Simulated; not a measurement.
# In2PtSe2: a trial structure relaxed, part 2 of 3

Aim: relax a trial structure of In2PtSe2 and see where it ends.

DFT PBE, scalar-relativistic, plane waves, PAW. The steps go on from the part before.

## (4) Coarse relaxation

The input, input.yaml:

```yaml
crystal:
  lattice:
    - [4.45325013, 0.0, 0.0]
    - [-2.22662506, 3.85662774, 0.0]
    - [0.0, 0.0, 7.57396326]
  atoms:
    - { symbol: In, position: [0.66666667, 0.33333333, 0.37100357] }
    - { symbol: In, position: [0.33333333, 0.66666667, 0.62899643] }
    - { symbol: Pt, position: [0.0, 0.0, 0.0] }
    - { symbol: Se, position: [0.66666667, 0.33333333, 0.73516226] }
    - { symbol: Se, position: [0.33333333, 0.66666667, 0.26483774] }
basis:
  ecutwfc: 420
kpoints:
  mp_grid: { grid: [6, 6, 2] }
hamiltonian:
  xc: pbe
scf:
  occupations: { method: gaussian, width: 0.1 }
  lower_state_search: "off"
output:
  forces: true
  stress: true
  eigenvalues: true
relax:
  adjacent_minimum: "off"
  f_tol: 0.04
  max_steps: 70
  cell: { stress_tol: 0.4 }
```

Run with:

```console
> dft run input.yaml --threads 1 --pin off --max-ram 2560MiB --backend cpu --events-out ev --progress --plain --runs-dir out
```

The log of the run:

```text
Warning: RAYON_NUM_THREADS=1 ignored (pool sized by the plan → 1); use --threads N
Engine: dft, aarch64-unknown-linux-gnu
Pseudopotentials: kind: paw
Pseudopotential: In, paw, valence charge 13, recommended cutoff 420 eV (normal), In.paw
Pseudopotential: Pt, paw, valence charge 18, recommended cutoff 420 eV (normal), Pt.paw
Pseudopotential: Se, paw, valence charge 16, recommended cutoff 420 eV (normal), Se.paw
Functional definition: PBE
  parameter kappa = 0.804
  parameter beta = 0.06672455060314922
  exchange = pbe_x(kappa = kappa, mu = beta*pi^2/3)
  correlation = pbe_c(beta = beta)
Crystal: 5 atoms, lattice volume = 130.079 Å³
Basis set: ecut = 420 eV, 2575 PW (Γ), exchange–correlation on 60×60×108 points (8 copies of the dense FFT grid, shifted against one another)
Bands: 46, of which v1, the nominal top of the filled ones, is band 38 counted from 1 (37 counted from 0)
Symmetry: 12 space group operations
Space group: P-3m1 (ITA 164), of the structure as read, at distance tolerance 5.1e-5 Å
k-points: 14 of 72
Non-local potential: In, projectors of the file, l = 0: 2, l = 1: 2, l = 2: 2, l = 3: 2
Non-local potential: Pt, projectors of the file, l = 0: 3, l = 1: 2, l = 2: 2, l = 3: 1
Non-local potential: Se, projectors of the file, l = 0: 2, l = 1: 2, l = 2: 3, l = 3: 1
PAW form: soft (Blöchl's): semilocal exchange-correlation on the pseudo side does not see the compensation charge
PAW one-centre angular grid: In, 590 points (default); XC on 64 Gauss nodes
PAW one-centre angular grid: Pt, 590 points (default); XC on 64 Gauss nodes
PAW one-centre angular grid: Se, 590 points (default); XC on 64 Gauss nodes
Initial density: superposition of atomic densities (neutral atoms: chi_scale 0, normalization atom), corrected by the library's trained network
Initial wavefunctions: pseudopotential atomic-orbital guess
Functional: x = pbe(κ = 0.804, μ = 0.2195149727645171), c = pbe(β = 0.06672455060314922)
SCF iter   1: F=—  HF=-34654.575457 eV  |F-HF|=—  |Δ(HF+E_count)|=         —  Δρ=5.07e-3  dr2=1.27e-1  ethr=1.77e-3  ⟨swp⟩=6.4  Hψ=2359  notcnv=0  defer=1
preconditioner: auto → LDOS  [insulator: Δε(μ)=0.129 eV  Ē_g=11.932 eV  σ=0.100 eV  W_gap=0.58  n_scr=36 (ndim 8)  ℏωp=22.6 eV  f_vac=0.044  D(μ)=2.46/eV (n_scr^D=22)  ε∞_Penn≈4.6  β→1.0]
SCF iter   2: F=—  HF=-34654.571158 eV  |F-HF|=—  |Δ(HF+E_count)|=   4.30e-3  Δρ=5.09e-3  dr2=7.17e-2  ethr=1.66e-4  ⟨swp⟩=2.0  Hψ=940  notcnv=0  defer=22
SCF iter   3: F=—  HF=-34654.563662 eV  |F-HF|=—  |Δ(HF+E_count)|=   7.50e-3  Δρ=1.11e-3  dr2=3.99e-3  ethr=9.43e-5  ⟨swp⟩=2.0  Hψ=738  notcnv=0  defer=22
SCF iter   4: F=—  HF=-34654.563433 eV  |F-HF|=—  |Δ(HF+E_count)|=   2.29e-4  Δρ=1.97e-4  dr2=1.15e-4  ethr=5.25e-6  ⟨swp⟩=2.0  Hψ=685  notcnv=0  defer=22
SCF iter   5: F=—  HF=-34654.563419 eV  |F-HF|=—  |Δ(HF+E_count)|=   1.38e-5  Δρ=5.89e-5  dr2=4.98e-6  ethr=1.51e-7  ⟨swp⟩=2.0  Hψ=774  notcnv=0  defer=22
SCF iter   6: F=—  HF=-34654.563446 eV  |F-HF|=—  |Δ(HF+E_count)|=   2.70e-5  Δρ=2.30e-5  dr2=1.26e-6  ethr=6.55e-9  ⟨swp⟩=2.0  Hψ=961  notcnv=0  defer=22
SCF iter   7: F=-34654.563446 eV  HF=-34654.563446 eV  |F-HF|=1.38e-8  |Δ(HF+E_count)|=   3.89e-8  Δρ=6.78e-6  dr2=9.11e-8  ethr=1.32e-10  ⟨swp⟩=7.9  Hψ=3167  notcnv=0
SCF 1 converged in 7 iterations: F = -34654.563446 eV  dr2 = 9.11e-8
relax step   1: F+E_penalty+E_count = -34654.56344581 eV  Δ(F+E_penalty+E_count) = +0.000e0 eV  max|allowed force component| = 1.937e0 eV/Å  Δτ_max = 0.0000 Å  P = +2.727 GPa  Ω = 130.079 Å³  (7 SCF iters, dr2 threshold 1.00e-7 eV, accepted)
Crystal: 5 atoms, lattice volume = 133.273 Å³
Basis set: ecut = 420 eV, 2587 PW (Γ), exchange–correlation on 60×60×108 points (8 copies of the dense FFT grid, shifted against one another)
Initial density: handed on by an earlier stage of this run
Initial wavefunctions: those handed on with the density
iter 1 solved again at ethr=1.14e-3 eV; its pass at ethr=3.10e-3 eV (dr2=8.67e-1 eV) is discarded
SCF iter   1: F=—  HF=-34655.554099 eV  |F-HF|=—  |Δ(HF+E_count)|=         —  Δρ=1.79e-2  dr2=8.72e-1  ethr=1.14e-3  ⟨swp⟩=1.1  Hψ=3080  notcnv=0
preconditioner: auto → LDOS  [metal: Δε(μ)=0.025 eV  Ē_g=11.784 eV  σ=0.100 eV  W_gap=0.14  n_scr=34 (ndim 8)  ℏωp=22.3 eV  f_vac=0.043  D(μ)=5.45/eV (n_scr^D=36)  β→1.0]
SCF iter   2: F=—  HF=-34655.487980 eV  |F-HF|=—  |Δ(HF+E_count)|=   6.61e-2  Δρ=9.30e-3  dr2=1.27e-1  ethr=1.14e-3  ⟨swp⟩=3.0  Hψ=1167  notcnv=0
SCF iter   3: F=—  HF=-34655.448970 eV  |F-HF|=—  |Δ(HF+E_count)|=   3.90e-2  Δρ=3.12e-3  dr2=3.75e-2  ethr=1.67e-4  ⟨swp⟩=2.0  Hψ=1176  notcnv=0  defer=28
SCF iter   4: F=—  HF=-34655.445404 eV  |F-HF|=—  |Δ(HF+E_count)|=   3.57e-3  Δρ=2.11e-3  dr2=2.02e-2  ethr=4.94e-5  ⟨swp⟩=2.1  Hψ=771  notcnv=0  defer=28
SCF iter   5: F=—  HF=-34655.443520 eV  |F-HF|=—  |Δ(HF+E_count)|=   1.88e-3  Δρ=5.65e-4  dr2=1.43e-3  ethr=2.66e-5  ⟨swp⟩=1.0  Hψ=616  notcnv=0  defer=28
SCF iter   6: F=—  HF=-34655.443424 eV  |F-HF|=—  |Δ(HF+E_count)|=   9.60e-5  Δρ=1.49e-4  dr2=3.48e-5  ethr=1.88e-6  ⟨swp⟩=2.0  Hψ=1064  notcnv=0  defer=28
SCF iter   7: F=—  HF=-34655.443417 eV  |F-HF|=—  |Δ(HF+E_count)|=   6.93e-6  Δρ=6.75e-5  dr2=4.38e-6  ethr=4.57e-8  ⟨swp⟩=2.0  Hψ=1099  notcnv=0  defer=28
SCF iter   8: F=—  HF=-34655.443420 eV  |F-HF|=—  |Δ(HF+E_count)|=   2.56e-6  Δρ=2.01e-5  dr2=1.48e-6  ethr=5.76e-9  ⟨swp⟩=2.0  Hψ=1099  notcnv=0  defer=28
SCF iter   9: F=-34655.443419 eV  HF=-34655.443419 eV  |F-HF|=7.48e-8  |Δ(HF+E_count)|=   2.02e-7  Δρ=4.90e-6  dr2=6.71e-8  ethr=6.58e-10  ⟨swp⟩=9.0  Hψ=2758  notcnv=0
SCF 2 converged in 9 iterations: F = -34655.443419 eV  dr2 = 6.71e-8
relax step   2: F+E_penalty+E_count = -34655.44341935 eV  Δ(F+E_penalty+E_count) = -8.800e-1 eV  max|allowed force component| = 1.313e0 eV/Å  Δτ_max = 0.1950 Å  P = -1.239 GPa  Ω = 133.273 Å³  energy of the carried Pulay correction = -7.124e-4 eV  (9 SCF iters, dr2 threshold 5.00e-7 eV, accepted)
Crystal: 5 atoms, lattice volume = 129.017 Å³
Basis set: ecut = 420 eV, 2539 PW (Γ), exchange–correlation on 60×60×108 points (8 copies of the dense FFT grid, shifted against one another)
iter 1 solved again at ethr=1.75e-3 eV; its pass at ethr=3.10e-3 eV (dr2=1.33e0 eV) is discarded
SCF iter   1: F=—  HF=-34656.218087 eV  |F-HF|=—  |Δ(HF+E_count)|=         —  Δρ=1.90e-2  dr2=1.34e0  ethr=1.75e-3  ⟨swp⟩=1.2  Hψ=3021  notcnv=0
preconditioner: auto → LDOS  [metal: Δε(μ)=0.063 eV  Ē_g=11.862 eV  σ=0.100 eV  W_gap=0.33  n_scr=34 (ndim 8)  ℏωp=22.6 eV  f_vac=0.047  D(μ)=5.16/eV (n_scr^D=36)  β→1.0]
SCF iter   2: F=—  HF=-34656.113026 eV  |F-HF|=—  |Δ(HF+E_count)|=   1.05e-1  Δρ=9.72e-3  dr2=1.56e-1  ethr=1.75e-3  ⟨swp⟩=3.0  Hψ=985  notcnv=0
SCF iter   3: F=—  HF=-34656.079473 eV  |F-HF|=—  |Δ(HF+E_count)|=   3.36e-2  Δρ=4.09e-3  dr2=7.50e-2  ethr=2.05e-4  ⟨swp⟩=2.4  Hψ=1263  notcnv=0  defer=30
SCF iter   4: F=—  HF=-34656.070610 eV  |F-HF|=—  |Δ(HF+E_count)|=   8.86e-3  Δρ=1.61e-3  dr2=7.73e-3  ethr=9.87e-5  ⟨swp⟩=2.0  Hψ=818  notcnv=0  defer=30
SCF iter   5: F=—  HF=-34656.069644 eV  |F-HF|=—  |Δ(HF+E_count)|=   9.67e-4  Δρ=4.04e-4  dr2=4.05e-4  ethr=1.02e-5  ⟨swp⟩=2.4  Hψ=1051  notcnv=0  defer=30
SCF iter   6: F=—  HF=-34656.069663 eV  |F-HF|=—  |Δ(HF+E_count)|=   1.99e-5  Δρ=1.14e-4  dr2=2.14e-5  ethr=5.34e-7  ⟨swp⟩=2.0  Hψ=1102  notcnv=0  defer=30
SCF iter   7: F=—  HF=-34656.069656 eV  |F-HF|=—  |Δ(HF+E_count)|=   7.09e-6  Δρ=4.76e-5  dr2=4.85e-6  ethr=2.81e-8  ⟨swp⟩=2.0  Hψ=1110  notcnv=0  defer=30
SCF iter   8: F=-34656.069657 eV  HF=-34656.069657 eV  |F-HF|=2.76e-7  |Δ(HF+E_count)|=   4.06e-7  Δρ=1.28e-5  dr2=3.77e-7  ethr=6.58e-10  ⟨swp⟩=8.1  Hψ=3152  notcnv=0
SCF 3 converged in 8 iterations: F = -34656.069657 eV  dr2 = 3.77e-7
relax step   3: F+E_penalty+E_count = -34656.06965654 eV  Δ(F+E_penalty+E_count) = -6.262e-1 eV  max|allowed force component| = 1.383e0 eV/Å  Δτ_max = 0.1950 Å  P = -1.459 GPa  Ω = 129.017 Å³  energy of the carried Pulay correction = +2.408e-4 eV  (8 SCF iters, dr2 threshold 5.00e-7 eV, accepted)
[... from here on, the SCF cycles and remarks between the steps are left out ...]
relax step   4: F+E_penalty+E_count = -34656.56009254 eV  Δ(F+E_penalty+E_count) = -4.904e-1 eV  max|allowed force component| = 9.417e-1 eV/Å  Δτ_max = 0.1937 Å  P = -1.046 GPa  Ω = 125.309 Å³  energy of the carried Pulay correction = +1.097e-3 eV  (9 SCF iters, dr2 threshold 5.00e-7 eV, accepted)
relax step   5: F+E_penalty+E_count = -34656.82938736 eV  Δ(F+E_penalty+E_count) = -2.693e-1 eV  max|allowed force component| = 5.104e-1 eV/Å  Δτ_max = 0.1950 Å  P = +0.447 GPa  Ω = 121.725 Å³  energy of the carried Pulay correction = +1.949e-3 eV  (9 SCF iters, dr2 threshold 5.00e-7 eV, accepted)
relax step   6: F+E_penalty+E_count = -34657.03851688 eV  Δ(F+E_penalty+E_count) = -2.091e-1 eV  max|allowed force component| = 5.124e-1 eV/Å  Δτ_max = 0.1950 Å  P = +2.473 GPa  Ω = 119.855 Å³  energy of the carried Pulay correction = +2.403e-3 eV  (8 SCF iters, dr2 threshold 5.00e-7 eV, accepted)
relax step   7: F+E_penalty+E_count = -34657.17109507 eV  Δ(F+E_penalty+E_count) = -1.326e-1 eV  max|allowed force component| = 6.875e-1 eV/Å  Δτ_max = 0.1325 Å  P = +0.142 GPa  Ω = 125.333 Å³  energy of the carried Pulay correction = +1.092e-3 eV  (7 SCF iters, dr2 threshold 5.00e-7 eV, accepted)
relax step   8: F+E_penalty+E_count = -34657.23123626 eV  Δ(F+E_penalty+E_count) = -6.014e-2 eV  max|allowed force component| = 1.524e-1 eV/Å  Δτ_max = 0.1171 Å  P = -2.783 GPa  Ω = 129.387 Å³  energy of the carried Pulay correction = +1.566e-4 eV  (7 SCF iters, dr2 threshold 5.00e-7 eV, accepted)
relax step   9: F+E_penalty+E_count = -34657.49544460 eV  Δ(F+E_penalty+E_count) = -2.642e-1 eV  max|allowed force component| = 6.038e-2 eV/Å  Δτ_max = 0.0358 Å  P = -1.648 GPa  Ω = 125.728 Å³  energy of the carried Pulay correction = +9.991e-4 eV  (8 SCF iters, dr2 threshold 5.00e-7 eV, accepted)
relax step  10: F+E_penalty+E_count = -34657.73153363 eV  Δ(F+E_penalty+E_count) = -2.361e-1 eV  max|allowed force component| = 1.231e-1 eV/Å  Δτ_max = 0.0385 Å  P = -0.515 GPa  Ω = 120.676 Å³  energy of the carried Pulay correction = +2.203e-3 eV  (8 SCF iters, dr2 threshold 5.00e-7 eV, accepted)
relax step  11: F+E_penalty+E_count = -34657.82490794 eV  Δ(F+E_penalty+E_count) = -9.337e-2 eV  max|allowed force component| = 2.963e-1 eV/Å  Δτ_max = 0.0844 Å  P = +0.592 GPa  Ω = 116.145 Å³  energy of the carried Pulay correction = +3.324e-3 eV  (8 SCF iters, dr2 threshold 5.00e-7 eV, accepted)
relax step  12: F+E_penalty+E_count = -34657.85327741 eV  Δ(F+E_penalty+E_count) = -2.837e-2 eV  max|allowed force component| = 1.725e-1 eV/Å  Δτ_max = 0.0616 Å  P = -0.173 GPa  Ω = 117.955 Å³  energy of the carried Pulay correction = +2.871e-3 eV  (8 SCF iters, dr2 threshold 5.00e-7 eV, accepted)
relax step  13: F+E_penalty+E_count = -34657.85651837 eV  Δ(F+E_penalty+E_count) = -3.241e-3 eV  max|allowed force component| = 7.420e-2 eV/Å  Δτ_max = 0.0199 Å  P = -0.201 GPa  Ω = 118.289 Å³  energy of the carried Pulay correction = +2.788e-3 eV  (8 SCF iters, dr2 threshold 5.00e-7 eV, accepted)
relax step  14: F+E_penalty+E_count = -34657.85729358 eV  Δ(F+E_penalty+E_count) = -7.752e-4 eV  max|allowed force component| = 3.371e-2 eV/Å  Δτ_max = 0.0153 Å  P = +0.257 GPa  Ω = 117.846 Å³  energy of the carried Pulay correction = +2.898e-3 eV  (6 SCF iters, dr2 threshold 3.44e-7 eV, accepted)
relax step  15: F+E_penalty+E_count = -34657.89201608 eV  Δ(F+E_penalty+E_count) = -3.472e-2 eV  max|allowed force component| = 3.243e-2 eV/Å  Δτ_max = 0.0000 Å  P = +0.790 GPa  Ω = 117.846 Å³  stress off target by 1.82e0 GPa  SCF on the basis re-selected at this cell (its energy is not comparable with the rows above)  (7 SCF iters)
relax step  16: F+E_penalty+E_count = -34657.90969091 eV  Δ(F+E_penalty+E_count) = -1.767e-2 eV  max|allowed force component| = 2.384e-2 eV/Å  Δτ_max = 0.0102 Å  P = +0.034 GPa  Ω = 119.515 Å³  energy of the carried Pulay correction = -3.363e-4 eV  (6 SCF iters, dr2 threshold 5.00e-7 eV, accepted)
relax step  17: F+E_penalty+E_count = -34657.91476347 eV  Δ(F+E_penalty+E_count) = -5.073e-3 eV  max|allowed force component| = 5.070e-3 eV/Å  Δτ_max = 0.0042 Å  P = +0.099 GPa  Ω = 119.475 Å³  energy of the carried Pulay correction = -3.013e-4 eV  (6 SCF iters, dr2 threshold 5.00e-7 eV, accepted)
iter 1 solved again at ethr=1.40e-7 eV; its pass at ethr=3.10e-3 eV (dr2=1.06e-4 eV) is discarded
SCF iter   1: F=—  HF=-34657.913082 eV  |F-HF|=—  |Δ(HF+E_count)|=         —  Δρ=4.18e-4  dr2=5.08e-6  ethr=1.40e-7  ⟨swp⟩=3.0  Hψ=3755  notcnv=0
preconditioner: auto → Resta (q_TF=auto, 2.530 Å⁻¹)  ε∞=4.6  [insulator: Δε(μ)=0.169 eV  Ē_g=12.428 eV  σ=0.100 eV  W_gap=0.77  n_scr=36 (ndim 8)  ℏωp=23.5 eV  f_vac=0.001  D(μ)=1.54/eV (n_scr^D=4)  ε∞_Penn≈4.6]
SCF iter   2: F=—  HF=-34657.914530 eV  |F-HF|=—  |Δ(HF+E_count)|=   1.45e-3  Δρ=2.11e-4  dr2=1.29e-6  ethr=6.69e-9  ⟨swp⟩=2.0  Hψ=827  notcnv=0
SCF iter   3: F=—  HF=-34657.914997 eV  |F-HF|=—  |Δ(HF+E_count)|=   4.66e-4  Δρ=1.02e-5  dr2=3.42e-8  ethr=1.69e-9  ⟨swp⟩=2.0  Hψ=796  notcnv=0
iter 4 did not close the SCF: its close was put off for the readings that it lacked (scf_convergence_deferred on its scf_iter line)
SCF iter   4: F=-34657.914998 eV  HF=-34657.914998 eV  |F-HF|=8.59e-10  |Δ(HF+E_count)|=   9.54e-7  Δρ=1.06e-6  dr2=1.88e-9  ethr=4.50e-11  ⟨swp⟩=1.2  Hψ=647  notcnv=0
iter 5 did not close the SCF: its close was put off for the readings that it lacked (scf_convergence_deferred on its scf_iter line)
SCF iter   5: F=-34657.914998 eV  HF=-34657.914998 eV  |F-HF|=0.00e0  |Δ(HF+E_count)|=  7.42e-10  Δρ=3.96e-7  dr2=3.11e-10  ethr=2.47e-12  ⟨swp⟩=2.0  Hψ=1110  notcnv=0
SCF iter   6: F=-34657.914998 eV  HF=-34657.914998 eV  |F-HF|=5.09e-11  |Δ(HF+E_count)|=  1.31e-10  Δρ=1.77e-7  dr2=1.05e-10  ethr=1.00e-12  ⟨swp⟩=2.0  Hψ=1954  notcnv=0
SCF 18 converged in 6 iterations: F = -34657.914998 eV  dr2 = 1.05e-10
relax step  18: F+E_penalty+E_count = -34657.91499759 eV  Δ(F+E_penalty+E_count) = -2.341e-4 eV  max|allowed force component| = 4.976e-3 eV/Å  Δτ_max = 0.0000 Å  P = +0.096 GPa  Ω = 119.475 Å³  stress off target by 1.11e-1 GPa  SCF on the basis re-selected at this cell (its energy is not comparable with the rows above)  (6 SCF iters)
basis re-selected at this cell: Δ(F+E_penalty+E_count) = -2.341e-4 eV, ΔP = -0.003 GPa vs the last step (what re-selecting the basis moved, of the pressure what is left beyond the Pulay correction that the steps carried, after the strain that the cell walked since its last selection, with what the two solves' SCF thresholds leave and, on support functions, any second-order correction that the steps lacked; it is no measure of the basis error at this ecutwfc). This SCF's stress stands 1.11e-1 GPa from its target on what of the cell is left free (relax.cell.stress_tol is 4.00e-1 GPa) and its largest allowed force component is 4.98e-3 eV/Å (relax.f_tol is 4.00e-2 eV/Å): within both
SCF converged after 6 iterations
Free energy (F): -34657.914998 eV
Harris-Foulkes:  -34657.914998 eV  (|F-HF|=5.09e-11)
Internal energy: -34657.907310 eV  (E = F + TS)
E sigma→0 (E₀):  -34657.911154 eV
Entropy (-TS):   -0.007688 eV (-1.538 meV/atom)
Fermi energy:    10.940775 eV
--- Per-component energies (eV) ---
  E_band       = -1079.533257
  E_kinetic    = 1354.446746
  E_local      = -11192.979988  (includes V_loc(G=0)·N_el)
  E_nonlocal   = -256.001885
  E_hartree    = 5081.976915
  E_xc         = -901.151326
  E_vxc        = -697.705011  (∫ρ·V_xc dr)
  E_paw        = -21582.301631  (= ΣΔE_a)
  E_vpaw       = -451.246904  (= ΣTr[D̂ρ^β])
  E_aug_tail   = -0.000941  (compensation charges beyond the density's cutoff)
  E_ewald      = -7161.895201
  E_smearing   = -0.007688  (= −TS)
  E_closure    = 0.000000  (closes the sum)
  Σ components = -34657.914998   (vs F -34657.914998, Δ=0.00e0)
--- Forces (eV/Å), atoms counted from 1 ---
  atom   1  In    -0.00000000    -0.00000000    -0.00022170
  atom   2  In     0.00000000     0.00000000     0.00022170
  atom   3  Pt     0.00000000    -0.00000000     0.00000000
  atom   4  Se    -0.00000000     0.00000000     0.00497585
  atom   5  Se     0.00000000    -0.00000000    -0.00497585
  max |Σ_I F_I| component: 3.59e-17 eV/Å
--- Stress (GPa, compression-positive) ---
        0.111097       0.000000      -0.000000
        0.000000       0.111097      -0.000000
       -0.000000      -0.000000       0.067126
  P = ⅓ Tr σ = 0.0964 GPa (0.964 kbar)
--- Band table (eV; the first three rows and the last of 14) ---
  k-point 0: bands = ["-87.5361", "-41.8067", "-41.8067", "-41.7317", "-37.4580", "-37.4577", "-37.4566", "-37.4566", "-37.4546", "-37.4546", "-37.4439", "-37.4439", "-37.4429", "-37.4429", "-3.8777", "-3.6167", "-3.6167", "-3.6028", "-3.5863", "-3.5863", "-3.4940", "-3.4940", "-3.4603", "-3.3989", "-3.3989", "-2.5813", "2.8807", "5.5464", "5.6337", "5.6337", "5.8213", "7.8532", "7.8532", "8.8550", "9.6290", "9.6290", "11.2675", "12.3098", "12.3098", "12.3558", "14.6505", "16.5318", "16.5318", "16.7344", "16.7344", "17.7274"]
  k-point 1: bands = ["-87.5361", "-41.8067", "-41.8067", "-41.7317", "-37.4580", "-37.4577", "-37.4566", "-37.4566", "-37.4546", "-37.4546", "-37.4439", "-37.4439", "-37.4429", "-37.4429", "-3.8669", "-3.6167", "-3.6167", "-3.5863", "-3.5863", "-3.5607", "-3.5183", "-3.4940", "-3.4940", "-3.3989", "-3.3989", "-2.5843", "3.3939", "3.9803", "5.6339", "5.6339", "7.7784", "7.8533", "7.8533", "8.5863", "9.5905", "9.6233", "9.6233", "12.3370", "12.3370", "13.9451", "15.4317", "15.7085", "16.0102", "16.0102", "17.6187", "17.6187"]
  k-point 2: bands = ["-87.5360", "-41.8085", "-41.8072", "-41.7315", "-37.4580", "-37.4577", "-37.4564", "-37.4562", "-37.4551", "-37.4547", "-37.4437", "-37.4437", "-37.4432", "-37.4429", "-3.7369", "-3.6479", "-3.6100", "-3.5627", "-3.5599", "-3.5460", "-3.5211", "-3.4898", "-3.4882", "-3.3955", "-3.3202", "-2.4972", "3.2774", "4.9583", "5.7681", "5.8112", "6.8825", "7.1059", "7.5951", "8.2756", "9.5353", "9.6735", "10.1464", "11.9446", "11.9905", "13.6799", "14.0525", "14.8279", "15.5542", "16.2638", "17.0920", "17.2965"]
  k-point 13: bands = ["-87.5359", "-41.8120", "-41.8120", "-41.7311", "-37.4577", "-37.4577", "-37.4568", "-37.4553", "-37.4553", "-37.4549", "-37.4436", "-37.4434", "-37.4434", "-37.4427", "-3.6545", "-3.6386", "-3.6386", "-3.5758", "-3.5758", "-3.5349", "-3.4759", "-3.4214", "-3.4214", "-3.4172", "-2.2964", "-2.2964", "4.9531", "5.0954", "5.0954", "6.4704", "6.4704", "7.1221", "7.5914", "7.5914", "8.1438", "9.2638", "9.2638", "10.2932", "10.2932", "10.5182", "12.2579", "14.0174", "14.0174", "16.0699", "16.0699", "16.5275"]
--- Relaxed structure (16 steps of the walk, 16 accepted, 2 SCFs on fresh bases) ---
  F+E_penalty+E_count = -34657.91499759 eV   max|allowed force component| = 4.976e-3 eV/Å   (the final SCF, on the basis selected at the relaxed cell)
  cell:  # Å, volume = 119.4749 Å³
    - [3.8031996863148905, -2.465365962574018e-9, -2.09673688065494e-26]
    - [-1.9015998410223753, 3.293667545246386, -2.801187432105282e-17]
    - [-7.132137677953566e-26, -5.5012026381410056e-17, 9.537789464711876]
  atoms:
    - { symbol: In, position: [0.6666666666666665, 0.3333333333333333, 0.37118400841048343] }
    - { symbol: In, position: [0.3333333333333333, 0.6666666666666667, 0.6288159915895166] }
    - { symbol: Pt, position: [-3.5895177996171573e-35, 1.2859082952682767e-34, -2.1987623649203378e-18] }
    - { symbol: Se, position: [0.6666666666666665, 0.3333333333333333, 0.8568013010041527] }
    - { symbol: Se, position: [0.3333333333333333, 0.6666666666666667, 0.14319869899584722] }
```

It took 2 min on 1 thread of Arm Neoverse V1, shared host; peak memory 0.44 GiB.

Relaxation path:

```
step  energy from step 1 (eV/cell)  largest force component (eV/Å)  pressure (GPa)  volume (Å³)
   1                        0.0000                          1.9372            2.73       130.08
   2                       -0.8800                          1.3129           -1.24       133.27
   3                       -1.5062                          1.3834           -1.46       129.02
   4                       -1.9966                          0.9417           -1.05       125.31
   5                       -2.2659                          0.5104            0.45       121.73
   6                       -2.4751                          0.5124            2.47       119.86
   7                       -2.6076                          0.6875            0.14       125.33
   8                       -2.6678                          0.1524           -2.78       129.39
   9                       -2.9320                          0.0604           -1.65       125.73
  10                       -3.1681                          0.1231           -0.52       120.68
  11                       -3.2615                          0.2963            0.59       116.14
  12                       -3.2898                          0.1725           -0.17       117.96
  13                       -3.2931                          0.0742           -0.20       118.29
  14                       -3.2938                          0.0337            0.26       117.85
  15                       -3.3286                          0.0324            0.79       117.85
  16                       -3.3462                          0.0238            0.03       119.51
  17                       -3.3513                          0.0051            0.10       119.47
  18                       -3.3516                          0.0050            0.10       119.47
```

Step 1 is the start. Steps 15, 18 each repeat the geometry before them on a plane-wave basis chosen anew, so the energy can jump there without any move.

|  | before | after | change |
| --- | --- | --- | --- |
| a (Å) | 4.453 | 3.803 | -14.6 % |
| b (Å) | 4.453 | 3.803 | -14.6 % |
| c (Å) | 7.574 | 9.538 | +25.9 % |
| volume (Å³/atom) | 26.02 | 23.89 | -8.2 % |
| shortest distance (Å) | 2.694 | 2.586 | -4.0 % |
| space group (0.01 Å) | P-3m1 | P-3m1 | same |

Forces and stress were held to the start's 12 operations: a distortion of lower symmetry was not tested.

[end of part 2 of 3]
